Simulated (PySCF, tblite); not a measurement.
# C₄H₇BrOSi₂: geometry, infrared bands and NMR shifts

What infrared bands and NMR shifts should C₄H₇BrOSi₂ (`Br[SiH2][SiH2]c1ccco1`) show?

Computed with tblite 0.8.0 and PySCF 2.14.0, with density-fitted response routines of our own, on a single molecule in the gas phase. Atoms are numbered from 0 throughout.

## Step 1: Starting geometry

15 atoms, charge 0, multiplicity 1; geometry from: force field or distance geometry start.

Bonds of the start (Å): Br0–Si1 2.26, Si1–Si2 2.24, Si2–C3 1.83, C3–C4 1.39, C4–C5 1.37, C5–C6 1.38, C6–O7 1.30, O7–C3 1.31, Si1–H8 1.48, Si1–H9 1.47, Si2–H10 1.47, Si2–H11 1.47, C4–H12 1.09, C5–H13 1.11, C6–H14 1.09.

## Step 2: Optimising the geometry with GFN2-xTB

Job settings and geometry (Å):

```
{"job": {"kind": "relax", "xc": "GFN2-xTB", "basis": "xTB"}, "charge": 0, "multiplicity": 1}
Br    -3.727400    -1.052500     1.563200
Si    -2.704600     0.442900     0.212700
Si    -1.099500    -0.635200    -0.911600
C      0.518500    -0.062200    -0.272500
C      1.643700    -0.861500    -0.137700
C      2.629400    -0.056100     0.378100
C      2.072000     1.195300     0.557000
O      0.834200     1.129500     0.169500
H     -2.011400     1.459400     1.032900
H     -3.743100     1.013700    -0.657100
H     -1.186600    -0.278500    -2.331800
H     -1.255800    -2.097000    -0.805200
H      1.761200    -1.915400    -0.395300
H      3.675300    -0.337800     0.612900
H      2.589400     2.063100     0.963000
```

The run is started by

```bash
$ OMP_NUM_THREADS=1 python probes_run.py task.json out
```

This one command runs all jobs of the session in turn.

What it wrote:

```text
step      E/eV     max force
  0    -646.24946    3.402
  1    -646.48941    1.056
  2    -646.51941    0.486
  3    -646.55273    0.469
  4    -646.58473    0.564
  5    -646.62506    0.532
  6    -646.65145    0.345
  7    -646.66602    0.316
  8    -646.67521    0.301
  9    -646.68327    0.248
 10    -646.68949    0.235
 11    -646.69499    0.215
 12    -646.69949    0.172
 13    -646.70260    0.155
 14    -646.70462    0.118
 15    -646.70594    0.097
 16    -646.70689    0.076
 17    -646.70772    0.072
 18    -646.70850    0.076
 19    -646.70929    0.101
 20    -646.71011    0.090
 21    -646.71096    0.079
 22    -646.71188    0.088
 23    -646.71285    0.089
 24    -646.71364    0.090
 25    -646.71409    0.050
 26    -646.71429    0.034
 27    -646.71444    0.038
 28    -646.71462    0.041
 29    -646.71482    0.040
 30    -646.71500    0.045
 31    -646.71514    0.034
 32    -646.71526    0.031
 33    -646.71535    0.022
 34    -646.71544    0.030
 35    -646.71552    0.031
 36    -646.71563    0.040
 37    -646.71580    0.049
 38    -646.71600    0.038
 39    -646.71617    0.026
 40    -646.71628    0.030
 41    -646.71638    0.039
 42    -646.71651    0.041
 43    -646.71666    0.037
 44    -646.71679    0.025
 45    -646.71687    0.017
 46    -646.71692    0.016
 47    -646.71697    0.018
 48    -646.71702    0.018
 49    -646.71707    0.018
 50    -646.71712    0.018
 51    -646.71717    0.020
 52    -646.71723    0.020
 53    -646.71729    0.016
 54    -646.71734    0.018
 55    -646.71740    0.018
 56    -646.71746    0.021
 57    -646.71754    0.023
 58    -646.71762    0.022
 59    -646.71768    0.018
 60    -646.71772    0.016
 61    -646.71776    0.018
 62    -646.71783    0.025
 63    -646.71796    0.038
 64    -646.71817    0.044
 65    -646.71841    0.045
 66    -646.71858    0.037
 67    -646.71868    0.023
 68    -646.71876    0.031
 69    -646.71887    0.032
 70    -646.71898    0.033
 71    -646.71908    0.037
 72    -646.71916    0.029
 73    -646.71922    0.025
 74    -646.71927    0.020
 75    -646.71932    0.020
 76    -646.71936    0.017
 77    -646.71941    0.016
 78    -646.71946    0.017
 79    -646.71949    0.015
 80    -646.71952    0.017
 81    -646.71955    0.017
 82    -646.71960    0.022
 83    -646.71967    0.024
 84    -646.71976    0.025
 85    -646.71983    0.028
 86    -646.71988    0.029
 87    -646.71997    0.032
 88    -646.72021    0.050
 89    -646.72082    0.076
 90    -646.72169    0.122
 91    -646.72225    0.115
 92    -646.72388    0.076
 93    -646.72481    0.069
 94    -646.72515    0.069
 95    -646.72557    0.063
 96    -646.72615    0.076
 97    -646.72699    0.117
 98    -646.72849    0.091
 99    -646.73048    0.086
100    -646.73302    0.101
101    -646.73335    0.146
102    -646.73324    0.183
103    -646.73560    0.044
104    -646.73617    0.044
105    -646.73623    0.139
106    -646.73706    0.053
107    -646.73744    0.054
108    -646.73911    0.229
109    -646.74121    0.081
110    -646.74219    0.079
111    -646.74214    0.215
112    -646.74396    0.054
113    -646.74436    0.051
114    -646.74479    0.076
115    -646.74505    0.064
116    -646.74568    0.049
117    -646.74608    0.054
118    -646.74661    0.052
119    -646.74711    0.049
120    -646.74756    0.053
121    -646.74802    0.049
122    -646.74842    0.049
123    -646.74883    0.054
124    -646.74924    0.041
125    -646.74966    0.048
126    -646.74991    0.043
127    -646.75013    0.039
128    -646.75028    0.034
129    -646.75037    0.037
130    -646.75047    0.027
131    -646.75056    0.023
132    -646.75064    0.019
133    -646.75070    0.020
134    -646.75075    0.019
135    -646.75081    0.018
136    -646.75088    0.016
137    -646.75092    0.022
138    -646.75097    0.014
139    -646.75103    0.018
140    -646.75118    0.024
141    -646.75135    0.031
142    -646.75161    0.035
143    -646.75186    0.036
144    -646.75206    0.028
145    -646.75219    0.025
146    -646.75225    0.036
147    -646.75229    0.023
148    -646.75233    0.014
149    -646.75235    0.010
```

The steps of the relaxation: (not every step is listed)

| step | energy from step 0 (eV) | largest force (eV/Å) |
| --- | --- | --- |
| 0 | 0.0000 | 3.4020 |
| 1 | -0.2400 | 1.0563 |
| 2 | -0.2699 | 0.4863 |
| 3 | -0.3033 | 0.4694 |
| 4 | -0.3353 | 0.5642 |
| 5 | -0.3756 | 0.5319 |
| 6 | -0.4020 | 0.3451 |
| 7 | -0.4166 | 0.3162 |
| 8 | -0.4257 | 0.3009 |
| 21 | -0.4615 | 0.0793 |
| 34 | -0.4660 | 0.0299 |
| 47 | -0.4675 | 0.0184 |
| 60 | -0.4683 | 0.0160 |
| 73 | -0.4698 | 0.0249 |
| 86 | -0.4704 | 0.0291 |
| 99 | -0.4810 | 0.0860 |
| 112 | -0.4945 | 0.0539 |
| 125 | -0.5002 | 0.0475 |
| 138 | -0.5015 | 0.0145 |
| 144 | -0.5026 | 0.0278 |
| 145 | -0.5027 | 0.0252 |
| 146 | -0.5028 | 0.0364 |
| 147 | -0.5028 | 0.0227 |
| 148 | -0.5029 | 0.0139 |
| 149 | -0.5029 | 0.0099 |

Close pairs (by a distance rule), those that changed most:

| bond | before (Å) | after (Å) | change (Å) |
| --- | --- | --- | --- |
| Si1–Si2 | 2.237 | 2.311 | +0.075 |
| C3–O7 | 1.310 | 1.361 | +0.051 |
| C6–O7 | 1.299 | 1.340 | +0.041 |
| C4–C5 | 1.373 | 1.413 | +0.039 |
| C5–H13 | 1.108 | 1.071 | -0.038 |
| Si2–C3 | 1.832 | 1.869 | +0.037 |
| Br0–Si1 | 2.260 | 2.239 | -0.021 |
| C4–H12 | 1.091 | 1.071 | -0.020 |

The next job starts from the end point, and lists it.

## Step 3: Infrared spectrum with GFN2-xTB

Job settings and geometry (Å):

```
{"job": {"kind": "ir", "xc": "GFN2-xTB", "basis": "xTB"}, "charge": 0, "multiplicity": 1}
Br    -4.645429    -0.207648     0.084400
Si    -2.537281     0.461814     0.428795
Si    -1.110589    -0.961332    -0.703416
C      0.587799    -0.321948    -0.258330
C      1.847429    -0.852512    -0.270968
C      2.724540     0.161893     0.173690
C      1.939863     1.245160     0.426812
O      0.653609     0.967399     0.172915
H     -2.449751     0.463509     1.888663
H     -2.584599     1.851982    -0.017052
H     -1.295135    -0.911200    -2.160556
H     -1.199219    -2.366859    -0.292507
H      2.106979    -1.850137    -0.561392
H      3.787040     0.095924     0.289424
H      2.170330     2.231946     0.777609
```

What it wrote:

```text
mode    cm-1     km/mol
  1      17.0      0.50
  2      22.1      6.43
  3      44.8      3.46
  4      91.2      4.56
  5     152.1      1.84
  6     209.6      7.84
  7     333.5     50.00
  8     382.4      8.89
  9     437.7      1.60
 10     457.2     23.48
 11     498.6      4.41
 12     547.8     20.79
 13     587.0      6.15
 14     611.8     17.61
 15     619.3     49.28
 16     643.8   1050.19
 17     729.9     61.93
 18     771.7      8.95
 19     786.8    400.60
 20     810.2     11.95
 21     826.2      5.75
 22     852.9      0.23
 23     858.9      0.73
 24     908.3      8.61
 25    1039.2     34.84
 26    1093.2      7.65
 27    1112.3     13.57
 28    1178.0     62.79
 29    1211.8      6.13
 30    1361.7      5.22
 31    1441.4     22.58
 32    1561.4     28.31
 33    2203.7    182.33
 34    2230.3    111.13
 35    2255.1    423.65
 36    2279.9    188.71
 37    3164.1      4.66
 38    3178.1     20.65
 39    3188.0     23.42
```

Which atoms move in the most intense modes:

| cm⁻¹ | km/mol | atoms |
| --- | --- | --- |
| 644 | 1050.2 | H10 31 %, H11 21 %, H9 18 %, H8 14 % |
| 730 | 61.9 | H9 30 %, H8 29 %, H10 14 %, H11 13 % |
| 787 | 400.6 | H11 30 %, H10 29 %, H9 18 %, H8 18 % |
| 1178 | 62.8 | C3 36 %, O7 21 %, H14 17 %, C4 10 % |
| 2204 | 182.3 | H10 90 % |
| 2230 | 111.1 | H11 89 % |
| 2255 | 423.6 | H8 77 %, H9 14 % |
| 2280 | 188.7 | H9 79 %, H8 17 % |

## Step 4: Shielding tensors: PBE0/pcSseg-1

Same as in step 3 but for these lines:

```diff
@@ -1,2 +1,2 @@
-{"job": {"kind": "ir", "xc": "GFN2-xTB", "basis": "xTB"}, "charge": 0, "multiplicity": 1}
+{"job": {"kind": "nmr", "xc": "PBE0", "basis": "pcSseg-1"}, "charge": 0, "multiplicity": 1}
 Br    -4.645429    -0.207648     0.084400
```

With the program's defaults for keys left out, this is: GIAO PBE0/pcSseg-1 NMR shielding, non-relativistic, gas phase.

What it wrote:

```text
coarse grid: 63360 points
cycle   1  E = -3383.8393146075  dE = -1.328e-02  |g| = 7.897e-01  |ddm| = 3.780e+00
cycle   2  E = -3383.8304079183  dE =  8.907e-03  |g| = 5.892e-01  |ddm| = 8.297e-01
cycle   3  E = -3383.8818367195  dE = -5.143e-02  |g| = 2.186e-01  |ddm| = 5.433e-01
cycle   4  E = -3383.8904040293  dE = -8.567e-03  |g| = 4.271e-02  |ddm| = 1.331e-01
cycle   5  E = -3383.8906280497  dE = -2.240e-04  |g| = 1.664e-02  |ddm| = 4.140e-02
cycle   6  E = -3383.8906871032  dE = -5.905e-05  |g| = 4.984e-03  |ddm| = 1.751e-02
cycle   7  E = -3383.8906927917  dE = -5.688e-06  |g| = 1.118e-03  |ddm| = 5.215e-03
final grid: 130576 points
cycle   8  E = -3383.8907028724  dE =  3.648e-07  |g| = 1.654e-03  |ddm| = 2.836e-03
cycle   9  E = -3383.8907014730  dE =  1.399e-06  |g| = 2.900e-03  |ddm| = 4.176e-03
cycle  10  E = -3383.8907035343  dE = -2.061e-06  |g| = 3.699e-04  |ddm| = 2.694e-03
cycle  11  E = -3383.8907035634  dE = -2.914e-08  |g| = 3.115e-05  |ddm| = 2.942e-04
cycle  12  E = -3383.8907035636  dE = -1.969e-10  |g| = 5.384e-06  |ddm| = 2.382e-05
converged SCF energy = -3383.8907035636

GIAO shielding tensors (ppm)
atom      isotropic    diamagn.    paramagn.     s11        s22        s33       span
  0 Br    2899.678    3122.305    -222.627   2791.924   2946.693   2960.418    168.494
  1 Si     388.027     876.190    -488.163    342.390    376.699    444.992    102.602
  2 Si     433.400     880.967    -447.567    405.465    423.316    471.419     65.954
  3 C       34.399     257.793    -223.394    -38.487     35.224    106.462    144.949
  4 C       56.131     255.282    -199.151    -44.899     57.855    155.438    200.337
  5 C       68.824     258.451    -189.627    -19.895     64.458    161.908    181.803
  6 C       33.282     250.079    -216.797    -43.804     35.983    107.666    151.469
  7 O       14.590     398.220    -383.630   -115.631    -82.202    241.602    357.233
  8 H       26.183      28.079      -1.896     20.907     26.050     31.592     10.685
  9 H       25.943      28.027      -2.084     20.222     25.660     31.945     11.723
 10 H       26.916      28.371      -1.455     23.095     25.958     31.696      8.602
 11 H       27.040      28.822      -1.782     22.800     26.694     31.625      8.826
 12 H       24.551      32.556      -8.005     22.246     23.742     27.666      5.419
 13 H       24.919      31.021      -6.103     22.881     25.588     26.288      3.407
 14 H       23.977      29.837      -5.860     20.963     24.471     26.498      5.535
```

Run time: 84 s. Hardware: 1 thread of Arm Neoverse N1, shared host; peak memory 0.96 GiB.

The references, computed at this level on geometries of the same kind, shield at (ppm): 1H TMS 31.72, 13C TMS 186.9, 29Si TMS 349.2, 17O H2O 336.1, 79Br HBr 2622. Their shielding less the atom's gives the shift. The references are single molecules in the gas phase, so shifts against H2O, NH3, PH3, H3PO4 or CFCl3 are not on the usual liquid scales and can be off by tens of ppm. Atoms listed in one row are averaged.

| atoms | environment | σ (ppm) | δ (ppm) | δ scaled to CDCl3 |
| --- | --- | --- | --- | --- |
| C6 | aromatic CH next to the ring oxygen | 33.3 | 153.6 | 148.0 |
| C3 | substituted aromatic carbon next to the ring oxygen | 34.4 | 152.5 | 147.0 |
| C4 | aromatic CH | 56.1 | 130.8 | 125.7 |
| C5 | aromatic CH | 68.8 | 118.1 | 113.4 |
| H14 | hydrogen on an aromatic CH next to the ring oxygen | 23.98 | 7.74 | 7.40 |
| H12 | hydrogen on an aromatic CH | 24.55 | 7.17 | 6.86 |
| H13 | hydrogen on an aromatic CH | 24.92 | 6.80 | 6.51 |
| H8, H9 | hydrogen on a silicon bonded to Br, Si | 26.06 | 5.65 | – |
| H10, H11 | hydrogen on a silicon bonded to C, Si | 26.98 | 4.74 | – |
| Br0 | bromine bonded to Si | 2900 | -278 | – |
| Si1 | silicon bonded to Br, Si, 2 H | 388.0 | -38.9 | – |
| Si2 | silicon bonded to C, Si, 2 H | 433.4 | -84.2 | – |
| O7 | aromatic ring oxygen | 14.6 | 321.5 | – |

The scaled column applies a straight-line fit of computed shieldings to shifts measured in CDCl3, with any fitted terms for Cl, Br or S neighbours (root-mean-square error 0.16 ppm for H, 1.9 ppm for C).

Charges from the same density, by scheme (e):

| atoms | Mulliken | IAO | Hirshfeld | ESP fit |
| --- | --- | --- | --- | --- |
| Br0 | -0.39 | -0.28 | -0.14 | -0.16 |
| Si1 | 0.43 | 0.44 | 0.24 | 0.03 |
| Si2 | 0.41 | 0.47 | 0.25 | 0.24 |
| C3 | -0.09 | -0.13 | -0.05 | 0.09 |
| C4 | -0.13 | -0.20 | -0.08 | -0.34 |
| C5 | -0.16 | -0.22 | -0.09 | -0.12 |
| C6 | 0.17 | 0.01 | 0.01 | -0.19 |
| O7 | -0.39 | -0.23 | -0.05 | -0.03 |

Mayer bond orders: Br0–Si1 0.88, Si1–Si2 0.90, Si2–C3 0.87, C3–C4 1.57, C4–C5 1.28, C5–C6 1.59, C6–O7 1.09, O7–C3 1.01.

Ring of atoms C3, C4, C5, C6, O7: NICS(0) -12.1, NICS(1) -10.8, NICS(1)zz -27.6 ppm (means of both faces).

Orbitals, density, ELF and potential are computed afterwards from the orbital file.

Frontier orbitals at PBE0/pcSseg-1, with the share of their density that lies nearest to each atom:

| orbital | energy (eV) | lies on |
| --- | --- | --- |
| HOMO | -6.98 | C3, C6 about 29 % each; C4, C5 about 12 % each |
| LUMO | -0.63 | Si1 25 %; Br0 13 %; Si2 12 % |

ELF in a plane through or near 9 of the atoms.

Values, 10 rows by 14 columns:
```
0.00 0.00 0.00 0.00 0.00 0.00 0.00 0.00 0.00 0.00 0.00 0.00 0.00 0.00
0.00 0.00 0.00 0.00 0.00 0.01 0.00 0.00 0.00 0.00 0.00 0.00 0.00 0.00
0.00 0.00 0.00 0.00 0.97 0.99 0.01 0.00 0.02 0.34 0.05 0.00 0.00 0.00
0.00 0.00 0.00 0.00 0.63 0.82 0.37 0.43 0.15 0.88 0.24 0.31 0.34 0.00
0.00 0.00 0.08 0.85 0.68 0.39 0.45 0.37 0.35 0.80 0.59 0.66 0.80 0.13
0.00 0.00 0.30 0.99 0.33 0.58 0.22 0.82 0.74 0.71 0.70 0.64 0.77 0.12
0.00 0.00 0.00 0.05 0.25 0.25 0.60 0.60 0.80 0.34 0.24 0.83 0.51 0.02
0.00 0.00 0.00 0.00 0.74 0.99 0.04 0.30 0.81 0.17 0.00 0.15 0.02 0.00
0.00 0.00 0.00 0.00 0.02 0.25 0.00 0.07 0.28 0.02 0.00 0.00 0.00 0.00
0.00 0.00 0.00 0.00 0.00 0.00 0.00 0.00 0.00 0.00 0.00 0.00 0.00 0.00
```
The map spans 14.5 Å across and 9.7 Å up, centred on the molecule. Atoms in the plane (x, y in Å): Br0 (4.6, 0.0), Si1 (2.5, 0.7), Si2 (1.1, -1.1), C3 (-0.6, -0.4), C4 (-1.8, -0.9), C5 (-2.7, 0.1), C6 (-2.0, 1.2), O7 (-0.7, 0.9), H14 (-2.2, 2.3).

On the surface of density 0.002 e/bohr³ the electrostatic potential runs from -0.67 V near Br0 to 1.27 V near H14.

## Step 5: Results

```
                                                              quantity                             value
                             strongest single infrared mode (GFN2-xTB)             644 cm⁻¹, 1050 km/mol
                                          zero-point energy (GFN2-xTB)                     58.2 kcal/mol
                                13C shifts against TMS (PBE0/pcSseg-1)    153.6, 152.5, 130.8, 118.1 ppm
1H shifts against TMS (PBE0/pcSseg-1, means over atoms taken as alike)  7.74, 7.17, 6.80, 5.65, 4.74 ppm
                               79Br shifts against HBr (PBE0/pcSseg-1)                          -278 ppm
                               29Si shifts against TMS (PBE0/pcSseg-1)                  -38.9, -84.2 ppm
                                17O shifts against H2O (PBE0/pcSseg-1)                         321.5 ppm
                                 surface potential, least and greatest                -0.67 V and 1.27 V
```

In words: The optimisation took 149 steps and gained 0.503 eV; among the close pairs (by a distance rule), Si1–Si2 changed most, from 2.237 to 2.311 Å. No mode is imaginary among the 39: a minimum at this level. The strongest single mode, at 644 cm⁻¹, is spread over several atoms, H10, H11, H9, H8 among them. Unscaled tight-binding wavenumbers are off by several per cent, some by more. Its intensities can rank the bands wrongly. At PBE0/pcSseg-1: The largest span, 357 ppm, is at O7, where the paramagnetic term is -384 ppm. NICS(1)zz of -28 ppm above the planar ring from C3 marks a diatropic (aromatic) ring current. At PBE0/pcSseg-1, counted by nearest atom on the grid, the HOMO lies on C3, C6 about 29 % each; C4, C5 about 12 % each, the LUMO on Si1 25 %; Br0 13 %. Spin-orbit coupling is left out, which matters for shieldings and couplings at and beside the heavy atoms.
